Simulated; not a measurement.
# Si2B3: one candidate structure, part 2 of 3

Where does Si2B3 go from the start given, La2O3 type (P321, No. 150)?

DFT PBE, scalar-relativistic, plane waves, PAW. The steps go on from the part before.

### 4 Full relaxation

input.yaml reads:

```yaml
crystal:
  lattice:
    - [3.4610315449, 0.0, 0.0]
    - [-1.7305157724, 2.9973412412, 0.0]
    - [0.0, 0.0, 4.9711163653]
  atoms:
    - { symbol: Si, position: [0.3333333333, 0.6666666667, 0.3583505398] }
    - { symbol: Si, position: [0.6666666667, 0.3333333333, 0.6416494602] }
    - { symbol: B, position: [0.3034617639, 0.3034617639, 0.0] }
    - { symbol: B, position: [0.6965382361, 0.0, 0.0] }
    - { symbol: B, position: [0.0, 0.6965382361, 0.0] }
basis:
  ecutwfc: 420
kpoints:
  mp_grid: { grid: [12, 12, 8] }
hamiltonian:
  xc: pbe
scf:
  occupations: { method: gaussian, width: 0.1 }
output:
  forces: true
  stress: true
  eigenvalues: true
relax:
  adjacent_minimum: "off"
  f_tol: 0.01
  max_steps: 80
  cell: { stress_tol: 0.05 }
```

Run with:

```
> dft run input.yaml --threads 1 --pin off --max-ram 2560MiB --backend cpu --events-out ev --progress --plain --runs-dir out
```

What it wrote:

```text
Warning: RAYON_NUM_THREADS=1 ignored (pool sized by the plan → 1); use --threads N
Engine: dft, x86_64-unknown-linux-gnu
Pseudopotentials: kind: paw
Pseudopotential: Si, paw, valence charge 4, recommended cutoff 420 eV (normal), Si.paw
Pseudopotential: B, paw, valence charge 3, recommended cutoff 420 eV (normal), B.paw
Functional definition: PBE
  parameter kappa = 0.804
  parameter beta = 0.06672455060314922
  exchange = pbe_x(kappa = kappa, mu = beta*pi^2/3)
  correlation = pbe_c(beta = beta)
Crystal: 5 atoms, lattice volume = 51.570 Å³
Basis set: ecut = 420 eV, 1007 PW (Γ), exchange–correlation on 48×48×72 points (8 copies of the dense FFT grid, shifted against one another)
Bands: 14, of which v1, the nominal top of the filled ones, is band 9 counted from 1 (8 counted from 0)
Symmetry: 6 space group operations
Space group: P321 (ITA 150), of the structure as read, at distance tolerance 3.7e-5 Å
k-points: 131 of 1152 (time reversal used)
Non-local potential: Si, projectors of the file, l = 0: 2, l = 1: 2, l = 2: 2
Non-local potential: B, projectors of the file, l = 0: 2, l = 1: 2, l = 2: 1
PAW form: soft (Blöchl's): semilocal exchange-correlation on the pseudo side does not see the compensation charge
PAW one-centre angular grid: Si, 110 points (default); XC on 64 Gauss nodes
PAW one-centre angular grid: B, 110 points (default); XC on 64 Gauss nodes
Initial density: superposition of atomic densities (neutral atoms: chi_scale 0, normalization atom), corrected by the library's trained network
Initial wavefunctions: pseudopotential atomic-orbital guess
Functional: x = pbe(κ = 0.804, μ = 0.2195149727645171), c = pbe(β = 0.06672455060314922)
SCF iter   1: F=—  HF=-1734.819261 eV  |F-HF|=—  |Δ(HF+E_count)|=         —  Δρ=5.82e-3  dr2=4.47e-2  ethr=1.77e-3  ⟨swp⟩=5.8  Hψ=11528  notcnv=0
preconditioner: auto → none  [metal: Δε(μ)=0.020 eV  Ē_g=9.683 eV  σ=0.100 eV  W_gap=0.11  n_scr=8 (ndim 8)  ℏωp=21.3 eV  f_vac=0.000  D(μ)=1.46/eV (n_scr^D=8)  sad-step TF]
SCF iter   2: F=—  HF=-1734.816862 eV  |F-HF|=—  |Δ(HF+E_count)|=   2.40e-3  Δρ=3.85e-3  dr2=2.38e-2  ethr=2.63e-4  ⟨swp⟩=1.0  Hψ=2882  notcnv=0
SCF iter   3: F=—  HF=-1734.812706 eV  |F-HF|=—  |Δ(HF+E_count)|=   4.16e-3  Δρ=4.72e-4  dr2=5.94e-5  ethr=1.40e-4  ⟨swp⟩=2.4  Hψ=2329  notcnv=0
SCF iter   4: F=—  HF=-1734.812719 eV  |F-HF|=—  |Δ(HF+E_count)|=   1.27e-5  Δρ=8.72e-5  dr2=4.50e-6  ethr=3.49e-7  ⟨swp⟩=2.5  Hψ=2947  notcnv=0
SCF iter   5: F=—  HF=-1734.812719 eV  |F-HF|=—  |Δ(HF+E_count)|=   3.70e-7  Δρ=1.84e-5  dr2=1.29e-7  ethr=2.65e-8  ⟨swp⟩=2.7  Hψ=2761  notcnv=0
SCF iter   6: F=-1734.812719 eV  HF=-1734.812719 eV  |F-HF|=7.86e-9  |Δ(HF+E_count)|=   4.43e-8  Δρ=4.62e-6  dr2=1.61e-8  ethr=5.88e-10  ⟨swp⟩=8.3  Hψ=9510  notcnv=0
SCF 1 converged in 6 iterations: F = -1734.812719 eV  dr2 = 1.61e-8
relax step   1: F+E_penalty+E_count = -1734.81271943 eV  Δ(F+E_penalty+E_count) = +0.000e0 eV  max|allowed force component| = 1.688e-1 eV/Å  Δτ_max = 0.0000 Å  P = -0.164 GPa  Ω = 51.570 Å³  (6 SCF iters, dr2 threshold 1.00e-7 eV, accepted)
Crystal: 5 atoms, lattice volume = 51.510 Å³
Initial density: handed on by an earlier stage of this run
Initial wavefunctions: those handed on with the density
iter 1 solved again at ethr=1.32e-6 eV; its pass at ethr=3.10e-3 eV (dr2=2.24e-4 eV) is discarded
SCF iter   1: F=—  HF=-1734.814756 eV  |F-HF|=—  |Δ(HF+E_count)|=         —  Δρ=6.48e-4  dr2=2.47e-4  ethr=1.32e-6  ⟨swp⟩=2.7  Hψ=11999  notcnv=0
preconditioner: auto → none  [metal: Δε(μ)=0.012 eV  Ē_g=9.682 eV  σ=0.100 eV  W_gap=0.07  n_scr=8 (ndim 8)  ℏωp=21.3 eV  f_vac=0.000  D(μ)=1.47/eV (n_scr^D=8)]
SCF iter   2: F=—  HF=-1734.814657 eV  |F-HF|=—  |Δ(HF+E_count)|=   9.88e-5  Δρ=2.18e-4  dr2=2.16e-5  ethr=1.32e-6  ⟨swp⟩=2.6  Hψ=2935  notcnv=0
SCF iter   3: F=—  HF=-1734.814654 eV  |F-HF|=—  |Δ(HF+E_count)|=   3.77e-6  Δρ=6.25e-5  dr2=1.38e-6  ethr=1.27e-7  ⟨swp⟩=2.0  Hψ=2634  notcnv=0
iter 4 did not close the SCF: its close was put off for the readings that it lacked (scf_convergence_deferred on its scf_iter line)
SCF iter   4: F=-1734.814653 eV  HF=-1734.814653 eV  |F-HF|=4.41e-9  |Δ(HF+E_count)|=   5.88e-8  Δρ=1.61e-5  dr2=8.34e-8  ethr=8.14e-9  ⟨swp⟩=1.5  Hψ=2170  notcnv=0
iter 5 did not close the SCF: its close was put off for the readings that it lacked (scf_convergence_deferred on its scf_iter line)
SCF iter   5: F=-1734.814653 eV  HF=-1734.814653 eV  |F-HF|=2.50e-12  |Δ(HF+E_count)|=   9.13e-9  Δρ=1.74e-6  dr2=1.29e-9  ethr=4.91e-10  ⟨swp⟩=1.8  Hψ=2406  notcnv=0
SCF iter   6: F=-1734.814653 eV  HF=-1734.814653 eV  |F-HF|=2.05e-12  |Δ(HF+E_count)|=  3.27e-10  Δρ=2.83e-7  dr2=2.84e-11  ethr=7.58e-12  ⟨swp⟩=1.4  Hψ=5910  notcnv=0
SCF 2 converged in 6 iterations: F = -1734.814653 eV  dr2 = 2.84e-11
relax step   2: F+E_penalty+E_count = -1734.81465350 eV  Δ(F+E_penalty+E_count) = -1.934e-3 eV  max|allowed force component| = 1.296e-1 eV/Å  Δτ_max = 0.0020 Å  P = -0.035 GPa  Ω = 51.510 Å³  energy of the carried Pulay correction = +5.062e-5 eV  (6 SCF iters, dr2 threshold 5.00e-7 eV, accepted)
Crystal: 5 atoms, lattice volume = 51.567 Å³
Basis set: ecut = 420 eV, 983 PW (Γ), exchange–correlation on 48×48×72 points (8 copies of the dense FFT grid, shifted against one another)
iter 1 solved again at ethr=2.06e-5 eV; its pass at ethr=3.10e-3 eV (dr2=3.50e-3 eV) is discarded
SCF iter   1: F=—  HF=-1734.818254 eV  |F-HF|=—  |Δ(HF+E_count)|=         —  Δρ=2.53e-3  dr2=3.86e-3  ethr=2.06e-5  ⟨swp⟩=2.4  Hψ=12467  notcnv=0
preconditioner: auto → none  [metal: Δε(μ)=0.079 eV  Ē_g=9.670 eV  σ=0.100 eV  W_gap=0.37  n_scr=8 (ndim 8)  ℏωp=21.3 eV  f_vac=0.000  D(μ)=1.20/eV (n_scr^D=2)]
SCF iter   2: F=—  HF=-1734.816868 eV  |F-HF|=—  |Δ(HF+E_count)|=   1.39e-3  Δρ=7.91e-4  dr2=3.28e-4  ethr=2.06e-5  ⟨swp⟩=2.5  Hψ=2903  notcnv=0
SCF iter   3: F=—  HF=-1734.816786 eV  |F-HF|=—  |Δ(HF+E_count)|=   8.20e-5  Δρ=2.17e-4  dr2=1.72e-5  ethr=1.93e-6  ⟨swp⟩=2.3  Hψ=2738  notcnv=0
SCF iter   4: F=—  HF=-1734.816785 eV  |F-HF|=—  |Δ(HF+E_count)|=   1.53e-6  Δρ=6.09e-5  dr2=1.00e-6  ethr=1.01e-7  ⟨swp⟩=1.6  Hψ=2284  notcnv=0
iter 5 did not close the SCF: its close was put off for the readings that it lacked (scf_convergence_deferred on its scf_iter line)
SCF iter   5: F=-1734.816785 eV  HF=-1734.816785 eV  |F-HF|=9.47e-10  |Δ(HF+E_count)|=   1.38e-7  Δρ=6.96e-6  dr2=1.93e-8  ethr=5.89e-9  ⟨swp⟩=1.4  Hψ=2150  notcnv=0
SCF iter   6: F=-1734.816785 eV  HF=-1734.816785 eV  |F-HF|=4.55e-12  |Δ(HF+E_count)|=   4.29e-9  Δρ=1.05e-6  dr2=3.92e-10  ethr=1.13e-10  ⟨swp⟩=1.9  Hψ=6169  notcnv=0
SCF 3 converged in 6 iterations: F = -1734.816785 eV  dr2 = 3.92e-10
relax step   3: F+E_penalty+E_count = -1734.81678508 eV  Δ(F+E_penalty+E_count) = -2.132e-3 eV  max|allowed force component| = 3.008e-2 eV/Å  Δτ_max = 0.0067 Å  P = -0.216 GPa  Ω = 51.567 Å³  energy of the carried Pulay correction = +2.228e-6 eV  (6 SCF iters, dr2 threshold 5.00e-7 eV, accepted)
Crystal: 5 atoms, lattice volume = 51.431 Å³
iter 1 solved again at ethr=3.15e-6 eV; its pass at ethr=3.10e-3 eV (dr2=5.35e-4 eV) is discarded
SCF iter   1: F=—  HF=-1734.817384 eV  |F-HF|=—  |Δ(HF+E_count)|=         —  Δρ=7.08e-4  dr2=5.66e-4  ethr=3.15e-6  ⟨swp⟩=2.3  Hψ=11926  notcnv=0
preconditioner: auto → none  [metal: Δε(μ)=0.013 eV  Ē_g=9.693 eV  σ=0.100 eV  W_gap=0.07  n_scr=8 (ndim 8)  ℏωp=21.3 eV  f_vac=0.000  D(μ)=1.27/eV (n_scr^D=8)]
SCF iter   2: F=—  HF=-1734.817251 eV  |F-HF|=—  |Δ(HF+E_count)|=   1.33e-4  Δρ=2.35e-4  dr2=3.07e-5  ethr=3.15e-6  ⟨swp⟩=2.2  Hψ=2548  notcnv=0
SCF iter   3: F=—  HF=-1734.817231 eV  |F-HF|=—  |Δ(HF+E_count)|=   1.99e-5  Δρ=5.68e-5  dr2=1.89e-6  ethr=1.81e-7  ⟨swp⟩=2.3  Hψ=2934  notcnv=0
iter 4 did not close the SCF: its close was put off for the readings that it lacked (scf_convergence_deferred on its scf_iter line)
SCF iter   4: F=-1734.817231 eV  HF=-1734.817231 eV  |F-HF|=6.30e-9  |Δ(HF+E_count)|=   1.68e-7  Δρ=1.55e-5  dr2=7.72e-8  ethr=1.11e-8  ⟨swp⟩=2.5  Hψ=2514  notcnv=0
iter 5 did not close the SCF: its close was put off for the readings that it lacked (scf_convergence_deferred on its scf_iter line)
SCF iter   5: F=-1734.817231 eV  HF=-1734.817231 eV  |F-HF|=2.30e-10  |Δ(HF+E_count)|=   1.87e-8  Δρ=2.36e-6  dr2=1.81e-9  ethr=4.54e-10  ⟨swp⟩=2.1  Hψ=2759  notcnv=0
SCF iter   6: F=-1734.817231 eV  HF=-1734.817231 eV  |F-HF|=1.73e-11  |Δ(HF+E_count)|=  4.96e-10  Δρ=3.05e-7  dr2=2.30e-11  ethr=1.06e-11  ⟨swp⟩=1.2  Hψ=5771  notcnv=0
SCF 4 converged in 6 iterations: F = -1734.817231 eV  dr2 = 2.30e-11
relax step   4: F+E_penalty+E_count = -1734.81723053 eV  Δ(F+E_penalty+E_count) = -4.454e-4 eV  max|allowed force component| = 1.365e-2 eV/Å  Δτ_max = 0.0034 Å  P = +0.219 GPa  Ω = 51.431 Å³  energy of the carried Pulay correction = +1.177e-4 eV  (6 SCF iters, dr2 threshold 3.51e-7 eV, accepted)
Crystal: 5 atoms, lattice volume = 51.521 Å³
iter 1 solved again at ethr=6.11e-7 eV; its pass at ethr=3.10e-3 eV (dr2=1.04e-4 eV) is discarded
SCF iter   1: F=—  HF=-1734.817235 eV  |F-HF|=—  |Δ(HF+E_count)|=         —  Δρ=2.48e-4  dr2=1.02e-4  ethr=6.11e-7  ⟨swp⟩=1.0  Hψ=10905  notcnv=0
preconditioner: auto → none  [metal: Δε(μ)=0.009 eV  Ē_g=9.681 eV  σ=0.100 eV  W_gap=0.05  n_scr=8 (ndim 8)  ℏωp=21.3 eV  f_vac=0.000  D(μ)=1.27/eV (n_scr^D=8)]
SCF iter   2: F=—  HF=-1734.817202 eV  |F-HF|=—  |Δ(HF+E_count)|=   3.29e-5  Δρ=6.97e-5  dr2=2.16e-6  ethr=6.02e-7  ⟨swp⟩=2.2  Hψ=2333  notcnv=0
SCF iter   3: F=—  HF=-1734.817201 eV  |F-HF|=—  |Δ(HF+E_count)|=   6.62e-7  Δρ=3.08e-5  dr2=4.05e-7  ethr=1.27e-8  ⟨swp⟩=2.2  Hψ=2643  notcnv=0
iter 4 did not close the SCF: its close was put off for the readings that it lacked (scf_convergence_deferred on its scf_iter line)
SCF iter   4: F=-1734.817201 eV  HF=-1734.817201 eV  |F-HF|=1.17e-10  |Δ(HF+E_count)|=   1.10e-7  Δρ=2.75e-6  dr2=2.34e-9  ethr=2.38e-9  ⟨swp⟩=2.4  Hψ=2956  notcnv=0
iter 5 did not close the SCF: its close was put off for the readings that it lacked (scf_convergence_deferred on its scf_iter line)
SCF iter   5: F=-1734.817201 eV  HF=-1734.817201 eV  |F-HF|=1.96e-11  |Δ(HF+E_count)|=  1.59e-10  Δρ=5.26e-7  dr2=8.99e-11  ethr=1.38e-11  ⟨swp⟩=2.5  Hψ=2976  notcnv=0
SCF iter   6: F=-1734.817201 eV  HF=-1734.817201 eV  |F-HF|=4.55e-13  |Δ(HF+E_count)|=  3.27e-11  Δρ=8.70e-8  dr2=2.33e-12  ethr=1.00e-12  ⟨swp⟩=1.0  Hψ=5176  notcnv=0
SCF 5 converged in 6 iterations: F = -1734.817201 eV  dr2 = 2.33e-12
relax step   5: F+E_penalty+E_count = -1734.81720120 eV  Δ(F+E_penalty+E_count) = +2.933e-5 eV  max|allowed force component| = 2.680e-3 eV/Å  Δτ_max = 0.0006 Å  P = -0.071 GPa  Ω = 51.521 Å³  energy of the carried Pulay correction = +4.100e-5 eV  (6 SCF iters, dr2 threshold 1.33e-7 eV, accepted)
Crystal: 5 atoms, lattice volume = 51.499 Å³
iter 1 solved again at ethr=3.29e-8 eV; its pass at ethr=3.10e-3 eV (dr2=5.60e-6 eV) is discarded
SCF iter   1: F=—  HF=-1734.817241 eV  |F-HF|=—  |Δ(HF+E_count)|=         —  Δρ=8.40e-5  dr2=5.75e-6  ethr=3.29e-8  ⟨swp⟩=2.5  Hψ=12001  notcnv=0
preconditioner: auto → none  [metal: Δε(μ)=0.007 eV  Ē_g=9.683 eV  σ=0.100 eV  W_gap=0.04  n_scr=8 (ndim 8)  ℏωp=21.3 eV  f_vac=0.000  D(μ)=1.26/eV (n_scr^D=8)]
SCF iter   2: F=—  HF=-1734.817229 eV  |F-HF|=—  |Δ(HF+E_count)|=   1.25e-5  Δρ=2.96e-5  dr2=3.68e-7  ethr=3.29e-8  ⟨swp⟩=2.5  Hψ=2701  notcnv=0
SCF iter   3: F=—  HF=-1734.817229 eV  |F-HF|=—  |Δ(HF+E_count)|=   5.98e-8  Δρ=1.30e-5  dr2=5.49e-8  ethr=2.17e-9  ⟨swp⟩=1.0  Hψ=1864  notcnv=0
iter 4 did not close the SCF: its close was put off for the readings that it lacked (scf_convergence_deferred on its scf_iter line)
SCF iter   4: F=-1734.817229 eV  HF=-1734.817229 eV  |F-HF|=3.50e-11  |Δ(HF+E_count)|=   6.84e-9  Δρ=9.65e-7  dr2=3.07e-10  ethr=3.23e-10  ⟨swp⟩=1.4  Hψ=2213  notcnv=0
iter 5 did not close the SCF: its close was put off for the readings that it lacked (scf_convergence_deferred on its scf_iter line)
SCF iter   5: F=-1734.817229 eV  HF=-1734.817229 eV  |F-HF|=9.09e-13  |Δ(HF+E_count)|=  5.91e-11  Δρ=1.91e-7  dr2=1.49e-11  ethr=1.81e-12  ⟨swp⟩=2.2  Hψ=2969  notcnv=0
SCF iter   6: F=-1734.817229 eV  HF=-1734.817229 eV  |F-HF|=2.27e-13  |Δ(HF+E_count)|=  2.96e-12  Δρ=2.79e-8  dr2=3.86e-13  ethr=1.00e-12  ⟨swp⟩=1.0  Hψ=4192  notcnv=0
SCF 6 converged in 6 iterations: F = -1734.817229 eV  dr2 = 3.86e-13
relax step   6: F+E_penalty+E_count = -1734.81722860 eV  Δ(F+E_penalty+E_count) = -2.740e-5 eV  max|allowed force component| = 3.096e-4 eV/Å  Δτ_max = 0.0001 Å  P = -0.001 GPa  Ω = 51.499 Å³  energy of the carried Pulay correction = +5.974e-5 eV  (6 SCF iters, dr2 threshold 3.46e-8 eV, accepted)
Initial wavefunctions: pseudopotential atomic-orbital guess (no wavefunctions were taken with the density)
iter 1 solved again at ethr=1.38e-7 eV; its pass at ethr=3.10e-3 eV (dr2=2.35e-5 eV) is discarded
SCF iter   1: F=—  HF=-1734.817178 eV  |F-HF|=—  |Δ(HF+E_count)|=         —  Δρ=1.96e-5  dr2=1.89e-8  ethr=1.38e-7  ⟨swp⟩=3.0  Hψ=16540  notcnv=0
SCF iter   2: F=—  HF=-1734.817168 eV  |F-HF|=—  |Δ(HF+E_count)|=   1.06e-5  Δρ=9.93e-6  dr2=4.92e-9  ethr=1.11e-10  ⟨swp⟩=2.3  Hψ=3057  notcnv=0
SCF iter   3: F=—  HF=-1734.817168 eV  |F-HF|=—  |Δ(HF+E_count)|=   4.31e-8  Δρ=9.17e-7  dr2=4.79e-10  ethr=2.89e-11  ⟨swp⟩=2.0  Hψ=2948  notcnv=0
iter 4 did not close the SCF: its close was put off for the readings that it lacked (scf_convergence_deferred on its scf_iter line)
SCF iter   4: F=-1734.817168 eV  HF=-1734.817168 eV  |F-HF|=6.82e-12  |Δ(HF+E_count)|=  2.77e-11  Δρ=2.94e-7  dr2=1.99e-11  ethr=2.82e-12  ⟨swp⟩=2.0  Hψ=2397  notcnv=0
iter 5 did not close the SCF: its close was put off for the readings that it lacked (scf_convergence_deferred on its scf_iter line)
SCF iter   5: F=-1734.817168 eV  HF=-1734.817168 eV  |F-HF|=4.55e-13  |Δ(HF+E_count)|=  7.50e-12  Δρ=1.51e-7  dr2=6.37e-12  ethr=1.00e-12  ⟨swp⟩=1.0  Hψ=1834  notcnv=0
iter 6 did not close the SCF: its close was put off for the readings that it lacked (scf_convergence_deferred on its scf_iter line)
SCF iter   6: F=-1734.817168 eV  HF=-1734.817168 eV  |F-HF|=2.27e-13  |Δ(HF+E_count)|=  6.82e-13  Δρ=2.08e-8  dr2=1.65e-13  ethr=1.00e-12  ⟨swp⟩=1.0  Hψ=1834  notcnv=0
iter 7 did not close the SCF: its close was put off for the readings that it lacked (scf_convergence_deferred on its scf_iter line)
SCF iter   7: F=-1734.817168 eV  HF=-1734.817168 eV  |F-HF|=2.27e-13  |Δ(HF+E_count)|=  2.27e-13  Δρ=5.01e-9  dr2=7.19e-15  ethr=1.00e-12  ⟨swp⟩=1.0  Hψ=1834  notcnv=0
SCF iter   8: F=-1734.817168 eV  HF=-1734.817168 eV  |F-HF|=2.27e-13  |Δ(HF+E_count)|=  2.27e-13  Δρ=2.38e-9  dr2=2.31e-15  ethr=1.00e-12  ⟨swp⟩=1.3  Hψ=4574  notcnv=0
SCF 7 converged in 8 iterations: F = -1734.817168 eV  dr2 = 2.31e-15
relax step   7: F+E_penalty+E_count = -1734.81716760 eV  Δ(F+E_penalty+E_count) = +6.100e-5 eV  max|allowed force component| = 6.647e-4 eV/Å  Δτ_max = 0.0000 Å  P = -0.004 GPa  Ω = 51.499 Å³  stress off target by 5.44e-3 GPa  SCF on the basis re-selected at this cell (its energy is not comparable with the rows above)  (8 SCF iters)
basis re-selected at this cell: Δ(F+E_penalty+E_count) = +6.100e-5 eV, ΔP = -0.003 GPa vs the last step (what re-selecting the basis moved, of the pressure what is left beyond the Pulay correction that the steps carried, after the strain that the cell walked since its last selection, with what the two solves' SCF thresholds leave and, on support functions, any second-order correction that the steps lacked; it is no measure of the basis error at this ecutwfc). This SCF's stress stands 5.44e-3 GPa from its target on what of the cell is left free (relax.cell.stress_tol is 5.00e-2 GPa) and its largest allowed force component is 6.65e-4 eV/Å (relax.f_tol is 1.00e-2 eV/Å): within both
SCF converged after 8 iterations
Free energy (F): -1734.817168 eV
Harris-Foulkes:  -1734.817168 eV  (|F-HF|=2.27e-13)
Internal energy: -1734.810855 eV  (E = F + TS)
E sigma→0 (E₀):  -1734.814012 eV
Entropy (-TS):   -0.006312 eV (-1.262 meV/atom)
Fermi energy:    10.159517 eV
--- Per-component energies (eV) ---
  E_band       = 64.552589
  E_kinetic    = 225.056492
  E_local      = -97.484631  (includes V_loc(G=0)·N_el)
  E_nonlocal   = 86.191252
  E_hartree    = 35.850424
  E_xc         = -207.188502
  E_vxc        = -208.693635  (∫ρ·V_xc dr)
  E_paw        = -1260.549803  (= ΣΔE_a)
  E_vpaw       = -12.217740  (= ΣTr[D̂ρ^β])
  E_aug_tail   = 0.000005  (compensation charges beyond the density's cutoff)
  E_ewald      = -516.686091
  E_smearing   = -0.006312  (= −TS)
  E_closure    = 0.000000  (closes the sum)
  Σ components = -1734.817168   (vs F -1734.817168, Δ=0.00e0)
--- Forces (eV/Å), atoms counted from 1 ---
  atom   1  Si    -0.00000000     0.00000000    -0.00000720
  atom   2  Si     0.00000000    -0.00000000     0.00000720
  atom   3  B     -0.00033235    -0.00057564     0.00000000
  atom   4  B      0.00066469    -0.00000000    -0.00000000
  atom   5  B     -0.00033235     0.00057564     0.00000000
  max |Σ_I F_I| component: 1.20e-16 eV/Å
--- Stress (GPa, compression-positive) ---
       -0.005435       0.000000      -0.000000
        0.000000      -0.005435       0.000000
       -0.000000       0.000000      -0.001287
  P = ⅓ Tr σ = -0.0041 GPa (-0.041 kbar)
--- Band table (eV; the first three rows and the last of 131) ---
  k-point 0: bands = ["-5.4567", "0.5680", "0.6475", "6.0139", "6.8418", "6.8418", "8.1860", "10.0307", "10.0307", "12.5938", "12.5938", "13.7808", "13.7808", "15.9950"]
  k-point 1: bands = ["-5.3980", "-0.5469", "1.9051", "6.0135", "6.8500", "6.8789", "8.2138", "9.9443", "10.2005", "12.0379", "12.6682", "13.5236", "14.0417", "14.2698"]
  k-point 2: bands = ["-5.2377", "-1.5053", "3.2737", "6.0055", "6.8988", "6.9427", "8.2985", "9.9485", "10.4515", "11.3841", "12.2200", "12.3662", "13.4598", "13.9212"]
  k-point 130: bands = ["-0.8754", "-0.8754", "-0.5666", "2.3720", "2.3720", "4.3050", "10.0585", "10.0585", "11.1943", "11.5576", "12.1926", "12.1926", "15.7174", "15.7174"]
--- Relaxed structure (6 steps of the walk, 6 accepted, 1 SCFs on fresh bases) ---
  F+E_penalty+E_count = -1734.81716760 eV   max|allowed force component| = 6.647e-4 eV/Å   (the final SCF, on the basis selected at the relaxed cell)
  cell:  # Å, volume = 51.4991 Å³
    - [3.474205225301186, -2.897742673975987e-11, -1.2177451181256304e-32]
    - [-1.7371026126254978, 3.0087499830859548, -2.547167665333068e-32]
    - [-1.7490602460796248e-32, -5.234320001135346e-32, 4.926717697759631]
  atoms:
    - { symbol: Si, position: [0.3333333333333333, 0.6666666666666666, 0.35854833431399125] }
    - { symbol: Si, position: [0.6666666666666665, 0.3333333333333333, 0.6414516656860088] }
    - { symbol: B, position: [0.30576711442569415, 0.30576711442569415, 9.269264475938928e-21] }
    - { symbol: B, position: [0.6942328855743057, -5.899988180539219e-20, 9.26926447593898e-21] }
    - { symbol: B, position: [1.1102230246251565e-16, 0.6942328855743058, 9.269264475938877e-21] }
```

Run time: 37 s. Hardware: 1 thread of Intel Xeon 6975P-C (Granite Rapids), shared host; peak memory 0.44 GiB.

Relaxation path:

| step | energy from step 1 (eV/cell) | largest force component (eV/Å) | pressure (GPa) | volume (Å³) |
| --- | --- | --- | --- | --- |
| 1 | 0.0000 | 0.1688 | -0.16 | 51.57 |
| 2 | -0.0019 | 0.1296 | -0.03 | 51.51 |
| 3 | -0.0041 | 0.0301 | -0.22 | 51.57 |
| 4 | -0.0045 | 0.0136 | 0.22 | 51.43 |
| 5 | -0.0045 | 0.0027 | -0.07 | 51.52 |
| 6 | -0.0045 | 0.0003 | 0.00 | 51.50 |
| 7 | -0.0044 | 0.0007 | 0.00 | 51.50 |

Step 1 is the start. Step 7 repeats the geometry before it on a plane-wave basis chosen anew for that cell, so its energy need not be comparable with the rows above.

|  | before | after | change |
| --- | --- | --- | --- |
| a (Å) | 3.461 | 3.474 | +0.4 % |
| b (Å) | 3.461 | 3.474 | +0.4 % |
| c (Å) | 4.971 | 4.927 | -0.9 % |
| volume (Å³/atom) | 10.31 | 10.30 | -0.1 % |
| shortest distance (Å) | 1.819 | 1.840 | +1.1 % |
| space group (0.01 Å) | P321 | P321 | same |

Forces and stress were held to the start's 6 operations: a distortion of lower symmetry was not tested.

[end of part 2 of 3]
